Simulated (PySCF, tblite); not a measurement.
# C₅H₂O₃: vibronic structure

Aim: compute the vibronic structure of C₅H₂O₃ (`O=c1ccc(=O)c1=O`).

Programs: tblite 0.8.0 and PySCF 2.14.0, with routines of our own; each step states its level. All values are computed. Atoms count from 0.

## Step 1: The starting structure

10 atoms, charge 0, multiplicity 1; geometry from: force field or distance geometry start.

## Step 2: Optimising the geometry with GFN2-xTB

Job settings and geometry (Å):

```
{"job": {"kind": "relax", "xc": "GFN2-xTB", "basis": "xTB"}, "charge": 0, "multiplicity": 1}
O      2.400600    -0.265000    -0.090800
C      1.122000    -0.093900    -0.054200
C      0.280600    -1.180600     0.045300
C     -1.022600    -0.650500     0.063400
C     -0.904300     0.713200     0.010100
O     -1.846400     1.574300    -0.000900
C      0.424600     1.094200    -0.074400
O      0.954800     2.221100    -0.141100
H      0.556600    -2.224600     0.080200
H     -1.957000    -1.183500     0.139900
```

Launch:

```
> OMP_NUM_THREADS=1 python excited_run.py task.json out
```

The driver reads the jobs from task.json and runs them one after another.

Log:

```text
step      E/eV     max force
  0    -646.63249    9.948
  1    -646.80535   11.590
  2    -648.10524    2.458
  3    -648.19269    1.199
  4    -648.24000    0.813
  5    -648.25434    0.488
  6    -648.26581    0.490
  7    -648.27124    0.347
  8    -648.27646    0.268
  9    -648.28092    0.099
 10    -648.28115    0.063
 11    -648.28136    0.053
 12    -648.28154    0.047
 13    -648.28171    0.029
 14    -648.28177    0.028
 15    -648.28184    0.019
 16    -648.28186    0.010
 17    -648.28186    0.005
```

Relaxation path:

```tsv
step	energy from step 0 (eV)	largest force (eV/Å)
0	0.0000	9.9481
1	-0.1729	11.5897
2	-1.4728	2.4575
3	-1.5602	1.1988
4	-1.6075	0.8126
5	-1.6218	0.4882
6	-1.6333	0.4898
7	-1.6388	0.3470
8	-1.6440	0.2680
9	-1.6484	0.0991
10	-1.6487	0.0630
11	-1.6489	0.0534
12	-1.6490	0.0467
13	-1.6492	0.0291
14	-1.6493	0.0281
15	-1.6494	0.0194
16	-1.6494	0.0102
17	-1.6494	0.0051
```

Close pairs (by a distance rule), those that changed most:

```tsv
bond	before (Å)	after (Å)	change (Å)
C1–C6	1.378	1.541	+0.163
C4–C6	1.385	1.541	+0.156
C3–C4	1.370	1.479	+0.109
C1–C2	1.378	1.479	+0.101
O0–C1	1.291	1.200	-0.091
C4–O5	1.276	1.200	-0.076
C2–C3	1.407	1.340	-0.067
C6–O7	1.247	1.195	-0.052
```

The final coordinates are the input of the step that follows.

## Step 3: Harmonic vibrations with GFN2-xTB

Job settings and geometry (Å):

```
{"job": {"kind": "ir", "xc": "GFN2-xTB", "basis": "xTB"}, "charge": 0, "multiplicity": 1}
O      2.454824    -0.293963    -0.095771
C      1.264229    -0.151246    -0.050173
C      0.225535    -1.200259     0.044232
C     -1.010151    -0.681847     0.072752
C     -0.993682     0.795602     0.002180
O     -1.930752     1.545211     0.005757
C      0.495387     1.184264    -0.078043
O      0.955549     2.285322    -0.145899
H      0.482840    -2.246544     0.083345
H     -1.934896    -1.231886     0.139092
```

Log:

```text
mode    cm-1     km/mol
  1     -18.3      5.72
  2     208.4      0.00
  3     267.0     15.17
  4     296.9      2.91
  5     349.2     21.00
  6     519.7      0.20
  7     583.4      0.00
  8     606.0      9.00
  9     645.3     13.25
 10     677.0      0.12
 11     734.7      7.10
 12     838.9     29.47
 13     913.6      0.00
 14     935.0      8.21
 15    1034.5     21.90
 16    1088.2     15.87
 17    1132.3     54.81
 18    1253.1     21.65
 19    1597.8     24.23
 20    1767.7    512.52
 21    1780.5      0.10
 22    1819.8    202.95
 23    3100.0      0.10
 24    3114.2      1.54
```

Which atoms move in the most intense modes:

```tsv
cm⁻¹	km/mol	atoms
349	21.0	O5 35 %, O0 35 %, O7 13 %
839	29.5	C4 18 %, C1 18 %, C6 16 %, H9 15 %
1034	21.9	H9 29 %, H8 29 %
1132	54.8	C4 24 %, C1 24 %, H9 19 %, H8 19 %
1253	21.6	H8 24 %, H9 24 %, C3 23 %, C2 23 %
1598	24.2	C2 48 %, C3 48 %
1768	512.5	C4 31 %, C1 30 %, O5 19 %, O0 19 %
1820	202.9	C6 45 %, O7 28 %
```

## Step 4: Vibronic structure: TDDFT CAM-B3LYP/6-31+G*

The job, as its differences from that of step 3:

```diff
@@ -1,2 +1,2 @@
-{"job": {"kind": "ir", "xc": "GFN2-xTB", "basis": "xTB"}, "charge": 0, "multiplicity": 1}
+{"job": {"kind": "vib", "xc": "CAM-B3LYP", "basis": "6-31+G*", "tda": false}, "charge": 0, "multiplicity": 1}
 O      2.454824    -0.293963    -0.095771
```

With the program's defaults for keys left out, this is: TDDFT CAM-B3LYP/6-31+G* vertical-gradient vibronic structure (displaced harmonic oscillators, Condon), gas phase.

Log:

```text
final grid: 46384 points
cycle   1  E = -416.7599687162  dE =  2.056e+00  |g| = 1.385e+00  |ddm| = 9.272e+00
cycle   2  E = -415.4377451897  dE =  1.322e+00  |g| = 3.050e+00  |ddm| = 8.900e+00
cycle   3  E = -417.1744717491  dE = -1.737e+00  |g| = 1.197e-01  |ddm| = 3.900e+00
cycle   4  E = -417.1771352317  dE = -2.663e-03  |g| = 5.013e-02  |ddm| = 5.967e-01
cycle   5  E = -417.1777207405  dE = -5.855e-04  |g| = 1.667e-02  |ddm| = 1.371e-01
cycle   6  E = -417.1777780163  dE = -5.728e-05  |g| = 9.313e-03  |ddm| = 4.177e-02
cycle   7  E = -417.1777984084  dE = -2.039e-05  |g| = 2.428e-03  |ddm| = 2.767e-02
cycle   8  E = -417.1778003514  dE = -1.943e-06  |g| = 5.697e-04  |ddm| = 1.200e-02
cycle   9  E = -417.1778004735  dE = -1.221e-07  |g| = 1.780e-04  |ddm| = 2.516e-03
cycle  10  E = -417.1778004859  dE = -1.239e-08  |g| = 2.988e-05  |ddm| = 1.005e-03
cycle  11  E = -417.1778004863  dE = -3.868e-10  |g| = 1.501e-05  |ddm| = 1.539e-04
converged SCF energy = -417.1778004863

Singlet excitations (eV, f): 2.189 (0.0000)  2.584 (0.0000)  4.194 (0.0000)  4.577 (0.0000)  5.239 (0.0000)  5.592 (0.0601)

State S1  2.1886 eV  f = 0.00000  H->L+1 0.94
  relaxed dipole 4.973 D, largest gradient of the excitation energy 0.0340 Eh/bohr
  mode    cm-1        S   lambda/meV  Raman
    6    519.7    0.4062      26.2   0.466
   19   1597.8    0.0922      18.3   1.000
   22   1819.8    0.0650      14.7   0.914
   15   1034.5    0.0553       7.1   0.251
   21   1780.5    0.0261       5.8   0.351
   17   1132.3    0.0181       2.5   0.099
   11    734.7    0.0062       0.6   0.014
    5    349.2    0.0095       0.4   0.005
  reorganisation energy 0.0755 eV, total S 0.679, 0-0 2.1131 eV
  absorption maximum 2.113 eV, width 0.038 eV

State S6  5.5922 eV  f = 0.06009  H-2->L+1 0.98
  relaxed dipole 8.713 D, largest gradient of the excitation energy 0.0876 Eh/bohr
  mode    cm-1        S   lambda/meV  Raman
   22   1819.8    0.7900     178.2   1.000
   17   1132.3    0.9020     126.6   0.442
   19   1597.8    0.5024      99.5   0.490
   15   1034.5    0.6303      80.8   0.258
    6    519.7    0.8515      54.9   0.088
   11    734.7    0.3036      27.7   0.063
    5    349.2    0.5858      25.4   0.027
   21   1780.5    0.0176       3.9   0.021
  reorganisation energy 0.5974 eV, total S 4.584, 0-0 4.9948 eV
  absorption maximum 5.547 eV, width 0.742 eV

State T1  1.7023 eV  f = 0.00000  H->L+1 0.91
  relaxed dipole 4.684 D, largest gradient of the excitation energy 0.0378 Eh/bohr
  mode    cm-1        S   lambda/meV  Raman
    6    519.7    0.3652      23.5   0.316
   22   1819.8    0.0942      21.3   1.000
   19   1597.8    0.0797      15.8   0.652
   15   1034.5    0.0487       6.2   0.167
   21   1780.5    0.0261       5.8   0.265
   17   1132.3    0.0160       2.3   0.066
    5    349.2    0.0261       1.1   0.010
  reorganisation energy 0.0761 eV, total S 0.657, 0-0 1.6262 eV
  absorption maximum 1.626 eV, width 0.038 eV
```

It took 31 s on 1 thread of Arm Neoverse V1, shared host; peak memory 0.79 GiB.

## Step 5: Vibronic structure: TDA CAM-B3LYP/cc-pVDZ

The job, as its differences from that of step 4:

```diff
@@ -1,2 +1,2 @@
-{"job": {"kind": "vib", "xc": "CAM-B3LYP", "basis": "6-31+G*", "tda": false}, "charge": 0, "multiplicity": 1}
+{"job": {"kind": "vib", "xc": "CAM-B3LYP", "basis": "cc-pVDZ", "tda": true, "nstates": 4, "grid": 3, "scf": {"max_cycle": 74}, "maxiter": 30, "max_iter": 3}, "charge": 0, "multiplicity": 1}
 O      2.454824    -0.293963    -0.095771
```

Method: TDA CAM-B3LYP/cc-pVDZ vertical-gradient vibronic structure (displaced harmonic oscillators, Condon), gas phase.

Log:

```text
final grid: 132456 points
cycle   1  E = -416.7459945065  dE =  2.079e+00  |g| = 1.452e+00  |ddm| = 6.659e+00
cycle   2  E = -415.3041610921  dE =  1.442e+00  |g| = 3.180e+00  |ddm| = 5.814e+00
cycle   3  E = -417.1922466449  dE = -1.888e+00  |g| = 1.265e-01  |ddm| = 3.827e+00
cycle   4  E = -417.1950646669  dE = -2.818e-03  |g| = 5.847e-02  |ddm| = 2.701e-01
cycle   5  E = -417.1958398370  dE = -7.752e-04  |g| = 2.013e-02  |ddm| = 9.711e-02
cycle   6  E = -417.1959162572  dE = -7.642e-05  |g| = 1.002e-02  |ddm| = 3.643e-02
cycle   7  E = -417.1959412415  dE = -2.498e-05  |g| = 2.212e-03  |ddm| = 2.021e-02
cycle   8  E = -417.1959430092  dE = -1.768e-06  |g| = 5.630e-04  |ddm| = 7.305e-03
cycle   9  E = -417.1959431232  dE = -1.140e-07  |g| = 1.750e-04  |ddm| = 1.281e-03
cycle  10  E = -417.1959431349  dE = -1.166e-08  |g| = 2.714e-05  |ddm| = 4.985e-04
cycle  11  E = -417.1959431352  dE = -3.088e-10  |g| = 1.427e-05  |ddm| = 7.974e-05
converged SCF energy = -417.1959431352

Singlet excitations (eV, f): 2.174 (0.0000)  2.510 (0.0000)  4.201 (0.0000)  4.609 (0.0001)

State S1  2.1739 eV  f = 0.00000  H->L+1 0.95
  relaxed dipole 4.464 D, largest gradient of the excitation energy 0.0337 Eh/bohr
  mode    cm-1        S   lambda/meV  Raman
    6    519.7    0.4044      26.1   0.462
   19   1597.8    0.0926      18.3   1.000
   22   1819.8    0.0584      13.2   0.819
   15   1034.5    0.0469       6.0   0.212
   21   1780.5    0.0240       5.3   0.322
   17   1132.3    0.0124       1.7   0.067
   11    734.7    0.0129       1.2   0.030
  reorganisation energy 0.0721 eV, total S 0.656, 0-0 2.1019 eV
  absorption maximum 2.102 eV, width 0.038 eV

State T1  1.6283 eV  f = 0.00000  H->L+1 0.92
  relaxed dipole 4.172 D, largest gradient of the excitation energy 0.0372 Eh/bohr
  mode    cm-1        S   lambda/meV  Raman
    6    519.7    0.3643      23.5   0.331
   22   1819.8    0.0898      20.3   1.000
   19   1597.8    0.0795      15.8   0.682
   21   1780.5    0.0243       5.4   0.259
   15   1034.5    0.0405       5.2   0.146
   17   1132.3    0.0105       1.5   0.045
    5    349.2    0.0163       0.7   0.007
  reorganisation energy 0.0725 eV, total S 0.628, 0-0 1.5557 eV
  absorption maximum 1.556 eV, width 0.038 eV
```

Wall time 30 s (1 thread of Arm Neoverse V1, shared host); peak memory 0.83 GiB.

Diagnosis: The run did not converge. Numbers from the part that failed are no properties of the molecule.

## Step 6: Outcome

| quantity | value |
| --- | --- |
| strongest single infrared mode (GFN2-xTB) | 1768 cm⁻¹, 513 km/mol |
| zero-point energy (GFN2-xTB) | 36.1 kcal/mol |
| S1: vertical, reorganisation, 0-0, total S (step 4, TDDFT CAM-B3LYP/6-31+G*, modes from GFN2-xTB) | 2.19, 0.08, 2.11 eV; 0.7 |
| S6: vertical, reorganisation, 0-0, total S (step 4, TDDFT CAM-B3LYP/6-31+G*, modes from GFN2-xTB) | 5.59, 0.60, 4.99 eV; 4.6 |
| T1: vertical, reorganisation, 0-0, total S (step 4, TDA CAM-B3LYP/6-31+G*, modes from GFN2-xTB) | 1.70, 0.08, 1.63 eV; 0.7 |
| runs | 1 failed, 0 ended on unsound input |

What this shows: The lowest mode is slightly imaginary (18i cm⁻¹), a soft motion within the noise of the Hessian, so the minimum is not strictly shown. The strongest single mode, at 1768 cm⁻¹, is carried by C4, C1, O5, O0. GFN2-xTB is a fitted tight-binding method: band positions and strengths are rough. Its intensities can rank the bands wrongly. The vibronic model keeps the ground-state modes (from xTB) and shifts them along the gradient alone, so it can miss much of the relaxation that a full optimisation finds.
